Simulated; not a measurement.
**Sr2NiOsO6: a trial structure relaxed**

Where does Sr2NiOsO6 go from the start given, K2NaCrF6 type (Fm-3m, No. 225)?

Method: DFT PBE, scalar-relativistic, plane waves, PAW.

1 further run of the same task is left out (it didn't finish).

## 1. Starting point

It takes space group Fm-3m (No. 225, cubic). Conventional cell: a = 7.838 Å, b = 7.838 Å, c = 7.838 Å, α = 90.00°, β = 90.00°, γ = 90.00°. Around Sr (site symmetry -43m) lie 12 O at 2.78 Å. Ni (site symmetry m-3m) has 6 O at 1.80 Å in its first shell of neighbours. Os (site symmetry m-3m) has 6 O at 2.12 Å in its first shell of neighbours. O (site symmetry 4mm) is surrounded by 1 Ni at 1.80 Å and 1 Os at 2.12 Å.

Structure file:

```xyz
10
Lattice="0.0000 3.9188 3.9188 3.9188 0.0000 3.9188 3.9188 3.9188 0.0000" Properties=species:S:1:pos:R:3 pbc="T T T"
Sr    1.9594    1.9594    1.9594
Sr    5.8782    5.8782    5.8782
Ni    0.0000    0.0000    0.0000
Os    3.9188    3.9188    3.9188
O     1.7972    3.9188    3.9188
O     3.9188    1.7972    3.9188
O     6.0404    3.9188    3.9188
O     3.9188    6.0404    3.9188
O     3.9188    3.9188    1.7972
O     3.9188    3.9188    6.0404
```

## 2. A first look at the start

input.yaml reads:

```yaml
crystal:
  lattice:
    - [0.0, 3.918788879, 3.918788879]
    - [3.918788879, 0.0, 3.918788879]
    - [3.918788879, 3.918788879, 0.0]
  atoms:
    - { symbol: Sr, position: [0.25, 0.25, 0.25] }
    - { symbol: Sr, position: [0.75, 0.75, 0.75] }
    - { symbol: Ni, position: [0.0, 0.0, 0.0], spin: 2.0 }
    - { symbol: Os, position: [0.5, 0.5, 0.5], spin: 1.0 }
    - { symbol: O, position: [0.7707, 0.2293, 0.2293] }
    - { symbol: O, position: [0.2293, 0.7707, 0.2293] }
    - { symbol: O, position: [0.2293, 0.7707, 0.7707] }
    - { symbol: O, position: [0.7707, 0.2293, 0.7707] }
    - { symbol: O, position: [0.2293, 0.2293, 0.7707] }
    - { symbol: O, position: [0.7707, 0.7707, 0.2293] }
basis:
  ecutwfc: 420
kpoints:
  mp_grid: { grid: [4, 4, 4] }
hamiltonian:
  xc: pbe
scf:
  occupations: { method: gaussian, width: 0.1 }
  lower_state_search: "off"
output:
  forces: true
  stress: true
  eigenvalues: true
  populations: true
magnetization:
  spin_polarized: true
```

On the command line:

```
$ dft run input.yaml --threads 1 --pin off --max-ram 2560MiB --backend cpu --events-out ev --progress --plain --runs-dir out
```

Output (excerpt; [...] marks lines left out):

```text
Warning: RAYON_NUM_THREADS=1 ignored (pool sized by the plan → 1); use --threads N
[...]
Pseudopotentials: kind: paw
Pseudopotential: Sr, paw, valence charge 10, recommended cutoff 420 eV (normal), Sr.paw
Pseudopotential: Ni, paw, valence charge 18, recommended cutoff 420 eV (normal), Ni.paw
Pseudopotential: Os, paw, valence charge 16, recommended cutoff 420 eV (normal), Os.paw
Pseudopotential: O, paw, valence charge 6, recommended cutoff 420 eV (normal), O.paw
Functional definition: PBE
[...]
Crystal: 10 atoms, lattice volume = 120.361 Å³
Basis set: ecut = 420 eV, 2397 PW (Γ), exchange–correlation on 80×80×80 points (8 copies of the dense FFT grid, shifted against one another)
[...]
  atom   7  O     -4.66172657    -0.00000000     0.00000000
  atom   8  O     -0.00000000    -4.66172657     0.00000000
[...]
--- Stress (GPa, compression-positive) ---
        0.730542      -0.000000      -0.000000
       -0.000000       0.730542      -0.000000
        0.000000      -0.000000       0.730542
  P = ⅓ Tr σ = 0.7305 GPa (7.305 kbar)
--- Band table (eV; the first three rows and the last of 16) ---
[...]
--- Löwdin populations: 10 sites ---
  site symbol       q [e]    m [muB]
     0     Sr      8.3059     0.0061
     1     Sr      8.3059     0.0061
     2     Ni     16.7096     0.6035
     3     Os     14.5980     1.9092
     4      O      6.8922     0.1849
     5      O      6.8922     0.1849
     6      O      6.8922     0.1849
     7      O      6.8922     0.1849
     8      O      6.8922     0.1849
     9      O      6.8922     0.1849
  spilling = 0.008084 (of n_electrons = 90.000000)
```

It took 15 s on 1 thread of Arm Neoverse V2, shared host; peak memory 0.46 GiB.

Per atom:

```csv
atom,moment in the atom's sphere (μB),Löwdin electrons
Sr1,0.00,8.31
Sr2,0.00,8.31
Ni3,0.65,16.71
Os4,1.43,14.60
O5,0.14,6.89
O6,0.14,6.89
O7,0.14,6.89
O8,0.14,6.89
O9,0.14,6.89
O10,0.14,6.89
```

The Löwdin counts miss 0.73 of the 90 electrons, which the atomic orbitals do not span, so they are no charges.

From the probe: pressure 0.7 GPa, largest force 4.66 eV/Å, gap on this mesh none (metal). Stress or forces are large, so a loose relaxation on a coarse mesh comes first.

## 3. Coarse relaxation

input.yaml reads:

```yaml
crystal:
  lattice:
    - [0.0, 3.918788879, 3.918788879]
    - [3.918788879, 0.0, 3.918788879]
    - [3.918788879, 3.918788879, 0.0]
  atoms:
    - { symbol: Sr, position: [0.25, 0.25, 0.25] }
    - { symbol: Sr, position: [0.75, 0.75, 0.75] }
    - { symbol: Ni, position: [0.0, 0.0, 0.0], spin: 0.72 }
    - { symbol: Os, position: [0.5, 0.5, 0.5], spin: 1.57 }
    - { symbol: O, position: [0.7707, 0.2293, 0.2293], spin: 0.15 }
    - { symbol: O, position: [0.2293, 0.7707, 0.2293], spin: 0.15 }
    - { symbol: O, position: [0.2293, 0.7707, 0.7707], spin: 0.15 }
    - { symbol: O, position: [0.7707, 0.2293, 0.7707], spin: 0.15 }
    - { symbol: O, position: [0.2293, 0.2293, 0.7707], spin: 0.15 }
    - { symbol: O, position: [0.7707, 0.7707, 0.2293], spin: 0.15 }
basis:
  ecutwfc: 420
kpoints:
  mp_grid: { grid: [4, 4, 4] }
hamiltonian:
  xc: pbe
scf:
  occupations: { method: gaussian, width: 0.1 }
  lower_state_search: "off"
output:
  forces: true
  stress: true
  eigenvalues: true
  populations: true
magnetization:
  spin_polarized: true
relax:
  adjacent_minimum: "off"
  f_tol: 0.04
  max_steps: 70
  cell: { stress_tol: 0.4 }
```

On the command line:

```
$ dft run input.yaml --threads 1 --pin off --max-ram 2560MiB --backend cpu --events-out ev --progress --plain --runs-dir out
```

Output:

```text
Warning: RAYON_NUM_THREADS=1 ignored (pool sized by the plan → 1); use --threads N
Engine: dft, aarch64-unknown-linux-gnu
[... 6 set-up lines as earlier in the session ...]
  parameter kappa = 0.804
  parameter beta = 0.06672455060314922
  exchange = pbe_x(kappa = kappa, mu = beta*pi^2/3)
  correlation = pbe_c(beta = beta)
Crystal: 10 atoms, lattice volume = 120.361 Å³
Basis set: ecut = 420 eV, 2397 PW (Γ), exchange–correlation on 80×80×80 points (8 copies of the dense FFT grid, shifted against one another)
Bands: 57, of which v1, the nominal top of the filled ones, is band 45 counted from 1 (44 counted from 0)
Symmetry: 48 space group operations
Space group: Fm-3m (ITA 225), of the structure as read, at distance tolerance 4.9e-5 Å
Magnetic group: BNS 225.116 (UNI 1618), of the structure as read, at distance tolerance 4.9e-5 Å
k-points: 8 of 64
Non-local potential: Sr, projectors of the file, l = 0: 3, l = 1: 2, l = 2: 2
Non-local potential: Ni, projectors of the file, l = 0: 3, l = 1: 2, l = 2: 3, l = 3: 1
Non-local potential: Os, projectors of the file, l = 0: 3, l = 1: 2, l = 2: 2, l = 3: 1
Non-local potential: O, projectors of the file, l = 0: 2, l = 1: 2, l = 2: 1
PAW form: soft (Blöchl's): semilocal exchange-correlation on the pseudo side does not see the compensation charge
PAW one-centre angular grid: Sr, 110 points (default); XC on 64 Gauss nodes
PAW one-centre angular grid: Ni, 590 points (default); XC on 64 Gauss nodes
PAW one-centre angular grid: Os, 590 points (default); XC on 64 Gauss nodes
PAW one-centre angular grid: O, 110 points (default); XC on 64 Gauss nodes
Initial density: superposition of atomic densities (chi_scale 0.1, normalization cell, long waves kept (reshape's long-wave potential 0.00 eV rms))
Starting moments: Σ|m| = 3.19 μB on 8 of 10 sites
Initial wavefunctions: pseudopotential atomic-orbital guess
Functional: x = pbe(κ = 0.804, μ = 0.2195149727645171), c = pbe(β = 0.06672455060314922)
SCF iter   1: F=—  HF=-27722.618957 eV  |F-HF|=—  |Δ(HF+E_count)|=         —  Δρ=1.32e-1 (↑1.06e-1 ↓1.32e-1)  dr2=7.54e1  dr2_m=1.47e0  M=0.625 μB ∫|m|=0.755 μB  β_m=0.30  ethr=3.10e-3  ⟨swp⟩=8.0  Hψ=4065  notcnv=0  defer=6
preconditioner: auto → Kerker (q_TF=auto, 2.599 Å⁻¹)  [metal: Δε(μ)=0.037 eV  Ē_g=12.771 eV  σ=0.100 eV  W_gap=0.21  n_scr=26 (ndim 8)  ℏωp=28.3 eV  f_vac=0.000  D(μ)=6.42/eV (n_scr^D=58)]
spin=Collinear: Kerker preconditioning applied to the charge; magnetization (m = ρ↑ − ρ↓) channel mixes plain (no charge-response kernel on spin).
SCF iter   2: F=—  HF=-27723.920635 eV  |F-HF|=—  |Δ(HF+E_count)|=    1.30e0  Δρ=2.47e-1 (↑1.06e-1 ↓2.47e-1)  dr2=1.31e2  dr2_m=6.33e0  M=2.961 μB ∫|m|=2.970 μB  β_m=0.30  ethr=3.10e-3  ⟨swp⟩=3.9  Hψ=2075  notcnv=0  defer=78
SCF iter   3: F=—  HF=-27717.785207 eV  |F-HF|=—  |Δ(HF+E_count)|=    6.14e0  Δρ=5.27e-2 (↑2.79e-2 ↓5.27e-2)  dr2=7.14e0  dr2_m=4.30e-1  M=2.849 μB ∫|m|=2.850 μB  β_m=0.30  ethr=3.10e-3  ⟨swp⟩=3.9  Hψ=2154  notcnv=0  defer=65
SCF iter   4: F=—  HF=-27717.197732 eV  |F-HF|=—  |Δ(HF+E_count)|=   5.87e-1  Δρ=3.75e-2 (↑3.75e-2 ↓2.44e-2)  dr2=2.81e0  dr2_m=2.11e-1  M=2.989 μB ∫|m|=3.000 μB  β_m=0.30  ethr=3.10e-3  ⟨swp⟩=3.3  Hψ=1584  notcnv=0  defer=50
SCF iter   5: F=—  HF=-27717.010263 eV  |F-HF|=—  |Δ(HF+E_count)|=   1.87e-1  Δρ=2.04e-2 (↑2.04e-2 ↓1.45e-2)  dr2=6.50e-1  dr2_m=1.70e-1  M=3.412 μB ∫|m|=3.418 μB  β_m=0.30  ethr=3.10e-3  ⟨swp⟩=3.4  Hψ=1484  notcnv=0  defer=53
SCF iter   6: F=—  HF=-27717.004626 eV  |F-HF|=—  |Δ(HF+E_count)|=   5.64e-3  Δρ=1.38e-2 (↑1.38e-2 ↓1.02e-2)  dr2=2.41e-1  dr2_m=1.14e-1  M=3.525 μB ∫|m|=3.537 μB  β_m=0.30  ethr=7.22e-4  ⟨swp⟩=2.5  Hψ=1371  notcnv=0  defer=62
SCF iter   7: F=—  HF=-27717.026956 eV  |F-HF|=—  |Δ(HF+E_count)|=   2.23e-2  Δρ=9.83e-3 (↑9.45e-3 ↓9.83e-3)  dr2=4.42e-2  dr2_m=8.04e-2  M=3.627 μB ∫|m|=3.643 μB  β_m=0.30  ethr=2.67e-4  ⟨swp⟩=2.5  Hψ=1489  notcnv=0  defer=67
SCF iter   8: F=—  HF=-27717.066786 eV  |F-HF|=—  |Δ(HF+E_count)|=   3.98e-2  Δρ=9.25e-3 (↑6.67e-3 ↓9.25e-3)  dr2=1.06e-1  dr2_m=5.42e-2  M=3.652 μB ∫|m|=3.675 μB  β_m=0.30  ethr=4.91e-5  ⟨swp⟩=2.0  Hψ=1350  notcnv=0  defer=67
SCF iter   9: F=—  HF=-27717.080872 eV  |F-HF|=—  |Δ(HF+E_count)|=   1.41e-2  Δρ=6.20e-3 (↑4.67e-3 ↓6.20e-3)  dr2=1.86e-2  dr2_m=3.08e-2  M=3.656 μB ∫|m|=3.687 μB  β_m=0.30  ethr=4.91e-5  ⟨swp⟩=1.9  Hψ=953  notcnv=0  defer=68
SCF iter  10: F=—  HF=-27717.090425 eV  |F-HF|=—  |Δ(HF+E_count)|=   9.55e-3  Δρ=4.06e-3 (↑3.93e-3 ↓4.06e-3)  dr2=4.60e-4  dr2_m=1.74e-2  M=3.656 μB ∫|m|=3.694 μB  β_m=0.30  ethr=2.07e-5  ⟨swp⟩=1.6  Hψ=973  notcnv=0  defer=68
Mixer restart at iter 10: flushing history
spin-set hold released at iteration 10 (site moments contracting): the magnetisation degrees of freedom join the quasi-Newton model from the next iteration; the mixer history was flushed
SCF iter  11: F=—  HF=-27717.096802 eV  |F-HF|=—  |Δ(HF+E_count)|=   6.38e-3  Δρ=3.27e-3 (↑3.01e-3 ↓3.27e-3)  dr2=6.93e-4  dr2_m=1.06e-2  M=3.656 μB ∫|m|=3.700 μB  β_m=0.65  ethr=5.11e-7  ⟨swp⟩=2.0  Hψ=1554  notcnv=0  defer=68
SCF iter  12: F=—  HF=-27717.106392 eV  |F-HF|=—  |Δ(HF+E_count)|=   9.59e-3  Δρ=1.44e-3 (↑1.44e-3 ↓2.93e-4)  dr2=2.95e-3  dr2_m=4.46e-4  M=3.657 μB ∫|m|=3.723 μB  β_m=0.69  ethr=5.11e-7  ⟨swp⟩=3.0  Hψ=1812  notcnv=0  defer=68
SCF iter  13: F=—  HF=-27717.106691 eV  |F-HF|=—  |Δ(HF+E_count)|=   2.98e-4  Δρ=1.48e-3 (↑1.00e-3 ↓1.48e-3)  dr2=6.09e-3  dr2_m=9.23e-5  M=3.657 μB ∫|m|=3.722 μB  β_m=0.56  ethr=5.11e-7  ⟨swp⟩=2.0  Hψ=1621  notcnv=0  defer=68
SCF iter  14: F=—  HF=-27717.106267 eV  |F-HF|=—  |Δ(HF+E_count)|=   4.24e-4  Δρ=5.65e-4 (↑5.65e-4 ↓2.55e-4)  dr2=4.68e-4  dr2_m=9.08e-5  M=3.657 μB ∫|m|=3.724 μB  β_m=0.57  ethr=5.11e-7  ⟨swp⟩=2.0  Hψ=1553  notcnv=0  defer=68
SCF iter  15: F=—  HF=-27717.106217 eV  |F-HF|=—  |Δ(HF+E_count)|=   4.94e-5  Δρ=1.26e-4 (↑1.26e-4 ↓1.11e-4)  dr2=3.00e-5  dr2_m=1.24e-5  M=3.657 μB ∫|m|=3.724 μB  β_m=0.78  ethr=5.11e-7  ⟨swp⟩=1.4  Hψ=907  notcnv=0  defer=68
SCF iter  16: F=—  HF=-27717.106231 eV  |F-HF|=—  |Δ(HF+E_count)|=   1.38e-5  Δρ=9.82e-5 (↑6.43e-5 ↓9.82e-5)  dr2=2.85e-5  dr2_m=4.45e-7  M=3.657 μB ∫|m|=3.723 μB  β_m=0.81  ethr=3.33e-8  ⟨swp⟩=2.3  Hψ=1243  notcnv=0  defer=68
SCF iter  17: F=—  HF=-27717.106229 eV  |F-HF|=—  |Δ(HF+E_count)|=   1.99e-6  Δρ=2.37e-5 (↑2.37e-5 ↓1.67e-5)  dr2=1.75e-6  dr2_m=2.30e-8  M=3.657 μB ∫|m|=3.723 μB  β_m=0.91  ethr=3.17e-8  ⟨swp⟩=1.9  Hψ=889  notcnv=0  defer=68
SCF iter  18: F=—  HF=-27717.106229 eV  |F-HF|=—  |Δ(HF+E_count)|=   9.33e-8  Δρ=8.67e-6 (↑8.67e-6 ↓7.55e-6)  dr2=2.96e-7  dr2_m=1.47e-9  M=3.657 μB ∫|m|=3.723 μB  β_m=0.91  ethr=1.95e-9  ⟨swp⟩=1.1  Hψ=847  notcnv=0  defer=68
iter 19 did not close the SCF: its close was put off until two iterations running show no level that it waits for move by more than its bar (scf_convergence_deferred on its scf_iter line)
SCF iter  19: F=-27717.106229 eV  HF=-27717.106229 eV  |F-HF|=1.50e-8  |Δ(HF+E_count)|=   1.98e-8  Δρ=2.77e-6 (↑2.77e-6 ↓1.73e-6)  dr2=2.12e-8  dr2_m=4.81e-10  M=3.657 μB ∫|m|=3.723 μB  β_m=0.95  ethr=1.11e-10  ⟨swp⟩=12.4  Hψ=3995  notcnv=0
iter 20 did not close the SCF: its close was put off until two iterations running show no level that it waits for move by more than its bar (scf_convergence_deferred on its scf_iter line)
SCF iter  20: F=-27717.106229 eV  HF=-27717.106229 eV  |F-HF|=1.18e-9  |Δ(HF+E_count)|=   1.10e-9  Δρ=6.34e-7 (↑6.34e-7 ↓4.14e-7)  dr2=1.04e-9  dr2_m=4.37e-11  M=3.657 μB ∫|m|=3.723 μB  β_m=0.90  ethr=2.35e-11  ⟨swp⟩=2.0  Hψ=2193  notcnv=0
SCF iter  21: F=-27717.106229 eV  HF=-27717.106229 eV  |F-HF|=2.91e-11  |Δ(HF+E_count)|=  2.66e-10  Δρ=1.11e-7 (↑1.11e-7 ↓5.39e-8)  dr2=2.95e-11  dr2_m=2.32e-12  M=3.657 μB ∫|m|=3.723 μB  ethr=1.16e-12  ⟨swp⟩=1.0  Hψ=2509  notcnv=0
SCF 1 converged in 21 iterations: F = -27717.106229 eV  dr2 = 2.95e-11
relax step   1: F+E_penalty+E_count = -27717.10622880 eV  Δ(F+E_penalty+E_count) = +0.000e0 eV  max|allowed force component| = 4.662e0 eV/Å  Δτ_max = 0.0000 Å  P = +0.730 GPa  Ω = 120.361 Å³  (21 SCF iters, dr2 threshold 1.00e-7 eV, accepted)
[... 23 lines left out ...]
relax step   2: F+E_penalty+E_count = -27719.02265419 eV  Δ(F+E_penalty+E_count) = -1.916e0 eV  max|allowed force component| = 2.529e0 eV/Å  Δτ_max = 0.1005 Å  P = +13.582 GPa  Ω = 112.154 Å³  energy of the carried Pulay correction = +3.359e-2 eV  (14 SCF iters, dr2 threshold 1.00e-6 eV, accepted)
[... 19 lines left out ...]
relax step   3: F+E_penalty+E_count = -27720.06108191 eV  Δ(F+E_penalty+E_count) = -1.038e0 eV  max|allowed force component| = 1.013e0 eV/Å  Δτ_max = 0.1473 Å  P = -0.613 GPa  Ω = 126.829 Å³  energy of the carried Pulay correction = -2.490e-2 eV  (14 SCF iters, dr2 threshold 1.00e-6 eV, accepted)
[... 17 lines left out ...]
relax step   4: F+E_penalty+E_count = -27720.18277311 eV  Δ(F+E_penalty+E_count) = -1.217e-1 eV  max|allowed force component| = 1.929e-1 eV/Å  Δτ_max = 0.0411 Å  P = -2.623 GPa  Ω = 125.552 Å³  energy of the carried Pulay correction = -2.009e-2 eV  (10 SCF iters, dr2 threshold 1.00e-6 eV, accepted)
[... 14 lines left out ...]
relax step   5: F+E_penalty+E_count = -27720.20600010 eV  Δ(F+E_penalty+E_count) = -2.323e-2 eV  max|allowed force component| = 8.078e-3 eV/Å  Δτ_max = 0.0016 Å  P = +0.009 GPa  Ω = 123.703 Å³  energy of the carried Pulay correction = -1.303e-2 eV  (8 SCF iters, dr2 threshold 1.00e-6 eV, accepted)
[... 12 lines left out ...]
relax step   6: F+E_penalty+E_count = -27720.21980918 eV  Δ(F+E_penalty+E_count) = -1.381e-2 eV  max|allowed force component| = 7.958e-3 eV/Å  Δτ_max = 0.0000 Å  P = +0.168 GPa  Ω = 123.703 Å³  stress off target by 1.68e-1 GPa  SCF on the basis re-selected at this cell (its energy is not comparable with the rows above)  (7 SCF iters)
basis re-selected at this cell: Δ(F+E_penalty+E_count) = -1.381e-2 eV, ΔP = +0.158 GPa vs the last step (what re-selecting the basis moved, of the pressure what is left beyond the Pulay correction that the steps carried, after the strain that the cell walked since its last selection, with what the two solves' SCF thresholds leave and, on support functions, any second-order correction that the steps lacked; it is no measure of the basis error at this ecutwfc). This SCF's stress stands 1.68e-1 GPa from its target on what of the cell is left free (relax.cell.stress_tol is 4.00e-1 GPa) and its largest allowed force component is 7.96e-3 eV/Å (relax.f_tol is 4.00e-2 eV/Å): within both
SCF converged after 7 iterations
Magnetization: 3.9961 μB (46.9980 up, 43.0020 down)
Absolute magnetization: 4.0365 μB (∫|ρ↑−ρ↓|, with the PAW one-centre terms)
Spin contamination: 0.0109 ħ² per cell (⟨S²⟩ above its minimum at these occupations)
Per-site moments (μB) at R_I (Å): [(0.008615602266439131, 1.1536817548071925), (0.008615602266439084, 1.1536817548071923), (1.662064502633358, 0.83479993879023), (0.8494508348842433, 0.7965279901447974), (0.13448940968489537, 0.7965279901447974), (0.13448940968489542, 0.7965279901447974), (0.13448940968489545, 0.7965279901447979), (0.13448940968489537, 0.7965279901447975), (0.13448940968489517, 0.7965279901447974), (0.13448940968489514, 0.7965279901447975)]
Free energy (F): -27720.219809 eV
Harris-Foulkes:  -27720.219809 eV  (|F-HF|=1.22e-9)
Internal energy: -27720.194660 eV  (E = F + TS)
E sigma→0 (E₀):  -27720.207235 eV
Entropy (-TS):   -0.025149 eV (-2.515 meV/atom)
Fermi energy:    11.632317 eV
--- Per-component energies (eV) ---
  E_band       = -738.944255
  E_kinetic    = 2372.780361
  E_local      = -9336.433150  (includes V_loc(G=0)·N_el)
  E_nonlocal   = 1330.963814
  E_hartree    = 3599.698611
  E_xc         = -1138.187159
  E_vxc        = -1278.939253  (∫ρ·V_xc dr)
  E_paw        = -16977.963065  (= ΣΔE_a)
  E_vpaw       = -1026.732212  (= ΣTr[D̂ρ^β])
  E_aug_tail   = 0.015150  (compensation charges beyond the density's cutoff)
  E_ewald      = -7571.069223
  E_smearing   = -0.025149  (= −TS)
  E_closure    = 0.000000  (closes the sum)
  Σ components = -27720.219809   (vs F -27720.219809, Δ=0.00e0)
--- Forces (eV/Å), atoms counted from 1 ---
  atom   1  Sr    -0.00000000    -0.00000000     0.00000000
  atom   2  Sr     0.00000000     0.00000000    -0.00000000
  atom   3  Ni     0.00000000     0.00000000     0.00000000
  atom   4  Os     0.00000000    -0.00000000     0.00000000
  atom   5  O     -0.00795826    -0.00000000     0.00000000
  atom   6  O     -0.00000000    -0.00795826    -0.00000000
  atom   7  O      0.00795826    -0.00000000    -0.00000000
  atom   8  O      0.00000000     0.00795826     0.00000000
  atom   9  O     -0.00000000    -0.00000000    -0.00795826
  atom  10  O      0.00000000     0.00000000     0.00795826
  max |Σ_I F_I| component: 1.91e-17 eV/Å
--- Stress (GPa, compression-positive) ---
        0.167747      -0.000000      -0.000000
       -0.000000       0.167747      -0.000000
       -0.000000      -0.000000       0.167747
  P = ⅓ Tr σ = 0.1677 GPa (1.677 kbar)
--- Band table (eV; the first three rows and the last of 16) ---
  k-point 0 ↑: bands = ["-93.4783", "-77.0767", "-53.8429", "-53.8429", "-53.8429", "-36.5508", "-36.5508", "-36.5508", "-22.6259", "-22.5743", "-7.8904", "-6.8161", "-6.8161", "-6.4298", "-6.4298", "-6.4298", "-4.8383", "-4.8383", "-4.8383", "-4.6051", "-4.6051", "-4.6051", "3.7303", "4.3293", "4.3293", "5.1859", "5.1859", "5.1859", "6.6159", "6.6159", "6.6159", "8.6386", "8.6386", "8.6386", "8.8027", "8.8027", "8.8027", "9.1580", "9.1580", "9.3271", "9.3271", "9.3271", "9.9183", "9.9183", "9.9183", "11.4984", "11.4984", "11.4984", "15.5933", "15.5933", "15.6971", "16.9362", "16.9362", "16.9362", "16.9981", "16.9981", "18.3578"]
[... 3 lines left out ...]
--- Relaxed structure (5 steps of the walk, 5 accepted, 1 SCFs on fresh bases) ---
  F+E_penalty+E_count = -27720.21980918 eV   max|allowed force component| = 7.958e-3 eV/Å   (the final SCF, on the basis selected at the relaxed cell)
  cell:  # Å, volume = 123.7035 Å³
    - [-2.496732494859933e-33, 3.954734373175825, 3.954734373175825]
    - [3.954734373175825, -1.4649192607163877e-33, 3.954734373175825]
    - [3.954734373175825, 3.954734373175825, 2.9266543113944046e-33]
  atoms:
    - { symbol: Sr, position: [0.25, 0.25, 0.25] }
    - { symbol: Sr, position: [0.75, 0.75, 0.75] }
    - { symbol: Ni, position: [6.7285576357907835e-18, 1.5936057558451924e-18, -4.072548042715475e-18] }
    - { symbol: Os, position: [0.5, 0.5, 0.5] }
    - { symbol: O, position: [0.7441348474505647, 0.2558651525494353, 0.2558651525494353] }
    - { symbol: O, position: [0.2558651525494353, 0.7441348474505647, 0.2558651525494353] }
    - { symbol: O, position: [0.2558651525494351, 0.7441348474505649, 0.7441348474505649] }
    - { symbol: O, position: [0.7441348474505647, 0.2558651525494353, 0.7441348474505647] }
    - { symbol: O, position: [0.2558651525494353, 0.2558651525494353, 0.7441348474505647] }
    - { symbol: O, position: [0.7441348474505647, 0.7441348474505647, 0.2558651525494353] }
--- Löwdin populations: 10 sites ---
  site symbol       q [e]    m [muB]
     0     Sr      8.3057     0.0185
     1     Sr      8.3057     0.0185
     2     Ni     16.7801     1.6041
     3     Os     14.2576     1.2154
     4      O      6.9328     0.1816
     5      O      6.9328     0.1816
     6      O      6.9328     0.1816
     7      O      6.9328     0.1816
     8      O      6.9328     0.1816
     9      O      6.9328     0.1816
  spilling = 0.008383 (of n_electrons = 90.000000)
```

Run time: 69 s. Hardware: 1 thread of Arm Neoverse V2, shared host; peak memory 0.48 GiB.

Step by step:

| step | energy from step 1 (eV/cell) | largest force component (eV/Å) | pressure (GPa) | volume (Å³) |
| --- | --- | --- | --- | --- |
| 1 | 0.0000 | 4.6617 | 0.73 | 120.36 |
| 2 | -1.9164 | 2.5292 | 13.58 | 112.15 |
| 3 | -2.9549 | 1.0129 | -0.61 | 126.83 |
| 4 | -3.0765 | 0.1929 | -2.62 | 125.55 |
| 5 | -3.0998 | 0.0081 | 0.01 | 123.70 |
| 6 | -3.1136 | 0.0080 | 0.17 | 123.70 |

Step 1 is the start. Step 6 repeats the geometry before it on a plane-wave basis chosen anew for that cell, so its energy need not be comparable with the rows above.

Lengths and angles in the start's conventional setting:

|  | before | after | change |
| --- | --- | --- | --- |
| a (Å) | 7.838 | 7.909 | +0.9 % |
| b (Å) | 7.838 | 7.909 | +0.9 % |
| c (Å) | 7.838 | 7.909 | +0.9 % |
| volume (Å³/atom) | 12.04 | 12.37 | +2.8 % |
| shortest distance (Å) | 1.797 | 1.931 | +7.4 % |
| space group (0.01 Å) | Fm-3m | Fm-3m | same |

Forces and stress were held to the start's 48 operations: a distortion of lower symmetry was not tested.

Per atom:

```csv
atom,moment in the atom's sphere (μB),Löwdin electrons
Sr1,0.01,8.31
Sr2,0.01,8.31
Ni3,1.66,16.78
Os4,0.85,14.26
O5,0.13,6.93
O6,0.13,6.93
O7,0.13,6.93
O8,0.13,6.93
O9,0.13,6.93
O10,0.13,6.93
```

The Löwdin counts miss 0.75 of the 90 electrons, which the atomic orbitals do not span, so they are no charges.

(Part 1 of 2 ends here.)
